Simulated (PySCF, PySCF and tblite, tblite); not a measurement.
# C₆H₇BO₂: telling isomers apart by computed NMR, part 4 of 4

PySCF and tblite. Atoms count from 0. Earlier steps stand in the parts before.

### 14 Shieldings, isomer B, conformer 1: OLYP/pcSseg-1 in chloroform

Job settings and geometry (Å):

```
{"job": {"xc": "OLYP", "basis": "pcSseg-1", "solvent": "chloroform", "kind": "nmr", "pop": false}, "charge": 0, "multiplicity": 1}
O     -2.250714     0.595481    -0.953918
B     -2.124625    -0.355174     0.004411
O     -3.182054    -1.040645     0.512749
C     -0.721454    -0.730571     0.598054
C      0.477539    -0.209260     0.281490
C      0.777673     0.836724    -0.694829
C      2.103881     1.048797    -0.687889
C      2.723661     0.156926     0.286456
C      1.766887    -0.588750     0.862201
H     -3.135839     0.775960    -1.273422
H     -4.051527    -0.830784     0.169574
H     -0.733926    -1.505943     1.355849
H      0.026294     1.317552    -1.288384
H      2.654184     1.752333    -1.287347
H      3.780511     0.128642     0.485197
H      1.881912    -1.342342     1.618400
```

Output:

```text
coarse grid: 14120 points
cycle   1  E = -407.7399895906  dE =  1.338e+00  |g| = 1.051e+00  |ddm| = 3.969e+00
cycle   2  E = -407.3651903386  dE =  3.748e-01  |g| = 1.737e+00  |ddm| = 2.278e+00
cycle   3  E = -407.9518606144  dE = -5.867e-01  |g| = 1.753e-01  |ddm| = 1.567e+00
cycle   4  E = -407.9585544896  dE = -6.694e-03  |g| = 5.246e-02  |ddm| = 1.990e-01
cycle   5  E = -407.9590902004  dE = -5.357e-04  |g| = 2.636e-02  |ddm| = 6.482e-02
cycle   6  E = -407.9592449322  dE = -1.547e-04  |g| = 1.195e-02  |ddm| = 3.105e-02
cycle   7  E = -407.9592810974  dE = -3.617e-05  |g| = 3.742e-03  |ddm| = 1.355e-02
cycle   8  E = -407.9592843151  dE = -3.218e-06  |g| = 1.315e-03  |ddm| = 3.780e-03
final grid: 138480 points
cycle   9  E = -408.0317935573  dE = -6.106e-05  |g| = 2.048e-02  |ddm| = 6.759e-02
cycle  10  E = -408.0316117707  dE =  1.818e-04  |g| = 3.724e-02  |ddm| = 4.122e-02
cycle  11  E = -408.0318749942  dE = -2.632e-04  |g| = 2.773e-03  |ddm| = 2.612e-02
cycle  12  E = -408.0318768246  dE = -1.830e-06  |g| = 9.284e-04  |ddm| = 3.014e-03
cycle  13  E = -408.0318770328  dE = -2.082e-07  |g| = 3.571e-04  |ddm| = 1.153e-03
cycle  14  E = -408.0318770627  dE = -2.985e-08  |g| = 1.552e-04  |ddm| = 3.903e-04
cycle  15  E = -408.0318770692  dE = -6.525e-09  |g| = 3.610e-05  |ddm| = 1.615e-04
cycle  16  E = -408.0318770695  dE = -3.303e-10  |g| = 9.242e-06  |ddm| = 4.133e-05
converged SCF energy = -408.0318770695

GIAO shielding tensors (ppm)
atom      isotropic    diamagn.    paramagn.     s11        s22        s33       span
  0 O      212.676     389.118    -176.442    125.078    252.217    260.734    135.656
  1 B       76.123     195.724    -119.601     60.389     78.572     89.409     29.020
  2 O      200.218     382.590    -182.372    104.849    242.850    252.956    148.107
  3 C       44.472     250.939    -206.467    -39.975     14.513    158.879    198.855
  4 C       20.558     254.529    -233.971    -74.606      4.421    131.858    206.463
  5 C       60.656     247.559    -186.903    -37.410     68.297    151.083    188.493
  6 C       48.871     252.301    -203.430    -46.719     53.999    139.332    186.051
  7 C       48.707     251.952    -203.245    -48.353     51.862    142.612    190.964
  8 C       58.006     246.115    -188.109    -33.705     71.658    136.065    169.770
  9 H       27.383      30.435      -3.052     21.951     23.487     36.711     14.760
 10 H       27.167      28.842      -1.675     22.112     23.348     36.042     13.930
 11 H       25.125      31.774      -6.649     22.408     23.398     29.569      7.160
 12 H       24.580      33.368      -8.788     21.677     22.605     29.458      7.782
 13 H       25.069      31.859      -6.789     23.583     24.380     27.244      3.661
 14 H       25.073      31.031      -5.958     23.716     24.597     26.906      3.190
 15 H       25.631      32.230      -6.599     24.585     24.979     27.331      2.746
```

Run time: 17 s. Hardware: 1 thread of Arm Neoverse V2, shared host; peak memory 0.79 GiB.

This run: HOMO -5.10 eV, LUMO -2.78 eV; dipole 3.75 D.

### 15 Shieldings, isomer B, conformer 2: OLYP/pcSseg-1 in chloroform

Job settings and geometry (Å):

```
{"job": {"xc": "OLYP", "basis": "pcSseg-1", "solvent": "chloroform", "kind": "nmr", "pop": false}, "charge": 0, "multiplicity": 1}
O      3.169511     0.079258     1.415077
B      2.246358     0.217110     0.435948
O      2.501276     1.166591    -0.489076
C      0.964889    -0.720471     0.371904
C     -0.279061    -0.350822     0.017703
C     -0.749875     0.988416    -0.338974
C     -2.060845     0.909869    -0.624274
C     -2.499191    -0.470663    -0.472831
C     -1.453850    -1.218162    -0.082064
H      2.994481    -0.593172     2.070690
H      1.846666     1.255806    -1.180093
H      1.099138    -1.764592     0.641347
H     -0.136065     1.869223    -0.325488
H     -2.709986     1.715557    -0.917114
H     -3.506937    -0.801358    -0.649764
H     -1.434108    -2.273646     0.115597
```

Output:

```text
coarse grid: 14120 points
cycle   1  E = -407.7361720217  dE =  1.341e+00  |g| = 1.057e+00  |ddm| = 3.943e+00
cycle   2  E = -407.2888220361  dE =  4.473e-01  |g| = 1.841e+00  |ddm| = 2.950e+00
cycle   3  E = -407.9425855137  dE = -6.538e-01  |g| = 2.354e-01  |ddm| = 2.268e+00
cycle   4  E = -407.9538118395  dE = -1.123e-02  |g| = 1.071e-01  |ddm| = 2.983e-01
cycle   5  E = -407.9557563085  dE = -1.944e-03  |g| = 7.280e-02  |ddm| = 1.497e-01
cycle   6  E = -407.9572891499  dE = -1.533e-03  |g| = 6.799e-03  |ddm| = 6.897e-02
cycle   7  E = -407.9572966663  dE = -7.516e-06  |g| = 3.511e-03  |ddm| = 9.423e-03
cycle   8  E = -407.9572990057  dE = -2.339e-06  |g| = 1.700e-03  |ddm| = 4.038e-03
final grid: 138480 points
cycle   9  E = -408.0322213643  dE = -7.179e-05  |g| = 2.247e-02  |ddm| = 7.460e-02
cycle  10  E = -408.0319740006  dE =  2.474e-04  |g| = 4.242e-02  |ddm| = 5.499e-02
cycle  11  E = -408.0323196806  dE = -3.457e-04  |g| = 3.039e-03  |ddm| = 3.672e-02
cycle  12  E = -408.0323218878  dE = -2.207e-06  |g| = 9.355e-04  |ddm| = 3.300e-03
cycle  13  E = -408.0323220827  dE = -1.950e-07  |g| = 3.755e-04  |ddm| = 1.168e-03
cycle  14  E = -408.0323221179  dE = -3.514e-08  |g| = 1.077e-04  |ddm| = 3.992e-04
cycle  15  E = -408.0323221201  dE = -2.234e-09  |g| = 5.965e-05  |ddm| = 1.313e-04
cycle  16  E = -408.0323221211  dE = -9.580e-10  |g| = 1.434e-05  |ddm| = 6.335e-05
converged SCF energy = -408.0323221211

GIAO shielding tensors (ppm)
atom      isotropic    diamagn.    paramagn.     s11        s22        s33       span
  0 O      202.273     383.277    -181.003     71.793    252.795    282.233    210.440
  1 B       74.126     195.692    -121.565     58.945     69.994     93.441     34.496
  2 O      192.084     388.397    -196.314     74.086    227.448    274.717    200.631
  3 C       41.006     258.280    -217.274    -47.404     13.851    156.571    203.976
  4 C       24.728     257.004    -232.276    -68.510      8.413    134.280    202.790
  5 C       63.344     250.948    -187.604    -32.783     74.359    148.455    181.238
  6 C       47.372     252.339    -204.967    -49.253     50.307    141.064    190.317
  7 C       49.098     252.592    -203.494    -47.068     50.935    143.428    190.496
  8 C       58.058     247.379    -189.322    -33.355     69.633    137.895    171.250
  9 H       26.728      31.433      -4.704     21.349     24.243     34.593     13.245
 10 H       26.801      34.022      -7.221     20.589     26.100     33.715     13.126
 11 H       24.985      33.804      -8.819     22.055     23.992     28.909      6.854
 12 H       25.362      34.778      -9.416     23.130     23.764     29.193      6.063
 13 H       24.962      32.135      -7.173     23.436     24.268     27.182      3.746
 14 H       25.027      31.541      -6.514     23.748     24.453     26.879      3.130
 15 H       25.630      33.117      -7.487     24.492     25.111     27.287      2.795
```

It took 17 s on 1 thread of Arm Neoverse V2, shared host; peak memory 0.79 GiB.

In short: HOMO -5.27 eV, LUMO -2.84 eV; dipole 2.29 D.

### 16 Boltzmann average, isomer B: properties at OLYP/pcSseg-1 in chloroform

Job settings and geometry (Å):

```
{"job": {"study": "conf", "smiles": "OB(O)C=C1C=CC=C1", "search": {"seed": 7504, "n_embed": 150, "ff_keep": 22, "window": 2.5, "nmax": 6, "temps": [250, 298.15, 350], "t_ref": 298.15, "order": 0.002}, "level": {"nmr": {"xc": "OLYP", "basis": "pcSseg-1", "solvent": "chloroform"}, "change": "OLYP/pcSseg-1; solvent chloroform"}, "kind": "conf"}, "charge": 0, "multiplicity": 1}
O      3.169511     0.079258     1.415077
B      2.246358     0.217110     0.435948
O      2.501276     1.166591    -0.489076
C      0.964889    -0.720471     0.371904
C     -0.279061    -0.350822     0.017703
C     -0.749875     0.988416    -0.338974
C     -2.060845     0.909869    -0.624274
C     -2.499191    -0.470663    -0.472831
C     -1.453850    -1.218162    -0.082064
H      2.994481    -0.593172     2.070690
H      1.846666     1.255806    -1.180093
H      1.099138    -1.764592     0.641347
H     -0.136065     1.869223    -0.325488
H     -2.709986     1.715557    -0.917114
H     -3.506937    -0.801358    -0.649764
H     -1.434108    -2.273646     0.115597
```

Output:

```text
conformer  sym    E(xTB)   E(DFT)   G(298.15 K)  weight  dipole/D
    1     Cs      0.000    1.001    1.224   0.1125    3.748
    2     C1      2.276    0.000    0.000   0.8875    2.289

mean shielding (ppm) by class
class atoms           250 K   298.15 K      350 K
  0 O  0,2          197.965    198.221    198.465
  1 B  1             74.296     74.351     74.404
  2 C  3               41.3     41.396     41.487
  3 C  4             24.374     24.259     24.149
  4 C  5             63.116     63.042     62.971
  5 C  6               47.5     47.541     47.581
  6 C  7             49.065     49.054     49.044
  7 C  8             58.053     58.052     58.051
  8 H  9,10          26.808     26.822     26.836
  9 H  11            24.997     25.001     25.005
 10 H  12            25.296     25.274     25.254
 11 H  13            24.971     24.974     24.977
 12 H  14            25.031     25.032     25.033
 13 H  15             25.63      25.63      25.63
```

Run time: 34 s. Hardware: 1 thread of Arm Neoverse V2, shared host. This counts the runs that the step sums up.

Against the first level, at 298 K (shieldings, ppm; largest changes first):

| atoms | PBE0/pcSseg-1 | OLYP/pcSseg-1 in chloroform | change |
| --- | --- | --- | --- |
| C6 | 43.6 | 47.5 | +4.0 |
| C4 | 20.3 | 24.3 | +3.9 |
| C8 | 54.4 | 58.1 | +3.7 |
| C7 | 45.4 | 49.1 | +3.7 |
| C5 | 59.9 | 63.0 | +3.1 |
| O0, O2 | 200.2 | 198.2 | -2.0 |
| H9, H10 | 27.52 | 26.82 | -0.69 |
| C3 | 40.8 | 41.4 | +0.6 |
| B1 | 74.8 | 74.4 | -0.5 |
| H11 | 25.18 | 25.00 | -0.18 |

Weights: from PBE0/pcSseg-1 energies 1: 20 %, 2: 80 %; from OLYP/pcSseg-1 in chloroform energies 1: 11 %, 2: 89 % (with a dispersion term where the level has one and the same thermal terms, so they don't follow from the SCF energies alone). Times: 40 s and 34 s.

### 17 Assigning the signals

Job settings and geometry (Å):

```
{"job": {"study": "set", "relation": "regioisomers", "members": [{"smiles": "[CH2:1]=[C:2]1[CH:3]=[CH:4][CH:5]=[C:6]1[B:7]([OH:8])[OH:9]"}, {"smiles": "[OH:1][B:2]([OH:3])[CH:4]=[C:5]1[CH:6]=[CH:7][CH:8]=[CH:9]1"}, {"smiles": "[CH2:1]=[C:2]1[CH:3]=[CH:4][C:5]([B:6]([OH:7])[OH:8])=[CH:9]1"}], "charge": 0, "search": {"seed": 7504, "n_embed": 150, "ff_keep": 22, "window": 2.5, "nmax": 6, "temps": [250, 298.15, 350], "t_ref": 298.15, "order": 0.002}, "level": {"nmr": {"xc": "PBE0", "basis": "pcSseg-1"}}, "dp4": {"C": [2.0, 10], "H": [0.12, 10]}, "second_levels": [{"nmr": {"xc": "OLYP", "basis": "pcSseg-1", "solvent": "chloroform"}, "wide": true, "change": "OLYP/pcSseg-1; solvent chloroform"}], "kind": "set"}, "charge": 0, "multiplicity": 1}
C      0.480301     2.076269     0.264647
C      0.761086     0.782916     0.091309
C      2.089208     0.185716    -0.004650
C      1.941947    -1.140401    -0.176156
C      0.527954    -1.450192    -0.198356
C     -0.209898    -0.319971    -0.040271
B     -1.769083    -0.214258    -0.005265
O     -2.382189     0.982801     0.161732
O     -2.577741    -1.308566    -0.138496
H     -0.539756     2.413026     0.323259
H      1.260253     2.816195     0.350612
H      3.003822     0.745398     0.056219
H      2.720118    -1.875422    -0.281791
H      0.152567    -2.452730    -0.324635
H     -3.337780     0.911115     0.165462
H     -2.128409    -2.142951    -0.255031
```

Output:

```text
isomer  G rel   conformers  SMILES
A     0.000      2   C=C1C=CC=C1B(O)O
B     5.653      2   OB(O)C=C1C=CC=C1
C     4.189      2   C=C1C=CC(B(O)O)=C1

signals of isomer B at the second level: probabilities [0.0, 0.99909, 0.00091]
```

The 3 candidates (regioisomers), with energies and dipoles from their ensembles above, at 298 K; shieldings at PBE0/pcSseg-1:

| isomer | SMILES | conformers | ΔE | ΔG | μ rms (D) |
| --- | --- | --- | --- | --- | --- |
| A | C=C1C=CC=C1B(O)O | 2 | 0.00 | 0.00 | 0.61 |
| B | OB(O)C=C1C=CC=C1 | 2 | 6.22 | 5.65 | 2.56 |
| C | C=C1C=CC(B(O)O)=C1 | 2 | 5.13 | 4.19 | 3.12 |

Energies in kcal/mol.

The signals of isomer B, computed at a second level (OLYP/pcSseg-1 in chloroform), stand in for a spectrum. The test takes 6 C values, 5 H values (hydrogens on carbon alone). Each candidate's shieldings are matched to them as sorted lists by a straight-line fit, or by a shift alone where signals are few or close (slope 1; a small slope inflates the errors), and the errors are weighed by Student-t tails (C: width 2.0 ppm, H: width 0.12 ppm).

| candidate | C slope | C mean error | C largest | H slope | H mean error | H largest | P(C) | P(H) | P(all) |
| --- | --- | --- | --- | --- | --- | --- | --- | --- | --- |
| A | 0.71 | 3.0 | 6.0 | 0.99 | 0.23 | 0.47 | 0.0 | 0.0 | 0.0 |
| B | 1.00 | 0.9 | 2.5 | 0.83 | 0.07 | 0.15 | 19.5 | 100.0 | 99.9 |
| C | 0.79 | 0.4 | 1.3 | 0.73 | 0.21 | 0.32 | 80.5 | 0.0 | 0.1 |

Errors in ppm, probabilities in per cent.

### 18 Summary of results

The summary covers parts 1 to 4.

```
                                     quantity                                                value
                         conformers, isomer A  2; the first in weight is no. 1 (Cs), 99 % at 298 K
            root-mean-square dipole, isomer A                                               0.61 D
averaged ¹³C shifts, isomer A (PBE0/pcSseg-1)         160.5, 151.1, 141.4, 138.2, 137.8, 133.6 ppm
 averaged ¹H shifts, isomer A (PBE0/pcSseg-1)               7.59, 7.05, 6.73, 6.68, 6.59, 4.22 ppm
                         conformers, isomer B  2; the first in weight is no. 2 (C1), 80 % at 298 K
            root-mean-square dipole, isomer B                                               2.56 D
averaged ¹³C shifts, isomer B (PBE0/pcSseg-1)         166.6, 146.2, 143.3, 141.5, 132.5, 127.0 ppm
 averaged ¹H shifts, isomer B (PBE0/pcSseg-1)               6.80, 6.73, 6.56, 6.54, 6.17, 4.20 ppm
                         conformers, isomer C  2; the first in weight is no. 2 (Cs), 56 % at 298 K
            root-mean-square dipole, isomer C                                               3.12 D
averaged ¹³C shifts, isomer C (PBE0/pcSseg-1)         161.3, 147.4, 144.0, 141.7, 134.5, 130.5 ppm
 averaged ¹H shifts, isomer C (PBE0/pcSseg-1)               6.84, 6.71, 6.37, 6.27, 6.25, 3.94 ppm
                        lowest in free energy                                             isomer A
   signals of B (OLYP/pcSseg-1 in chloroform)                                    best fit B, 100 %
```

**Reading.** Conformer 1 leads for isomer A with 99 % at 298 K, and its share goes from 100 % at 250 K to 99 % at 350 K. Protons on O, N, S or Se exchange and bind to solvent, so their values hold for the lone molecule only. At 298 K conformer 2 holds 80 % of the ensemble for isomer B (83 % at 250 K, 78 % at 350 K). xTB puts no. 1 lowest, DFT no. 2. Among conformers of isomer B over 5 %, H12 differs by 0.88 ppm, while the average moves by 0.04 ppm from 250 to 350 K. Conformer 2 leads for isomer C with 56 % at 298 K, and its share goes from 54 % at 250 K to 57 % at 350 K. It is not the lowest in DFT energy (no. 1 is): thermal terms favour it. Among conformers of isomer C over 5 %, H13, H14 differ by 1.18 ppm, while the average moves by 0.03 ppm from 250 to 350 K. Between PBE0/pcSseg-1 and OLYP/pcSseg-1 in chloroform, C6 of isomer B changes most, by 4.0 ppm of raw shielding; the energies behind both averages, dispersion terms included where typed, rank the same conformer first. The test names the right isomer, B, with 100 %. Carbon and hydrogen point to different candidates. The stand-in spectrum is computed, so it shares geometries and errors with the candidates; a measured one would test harder.
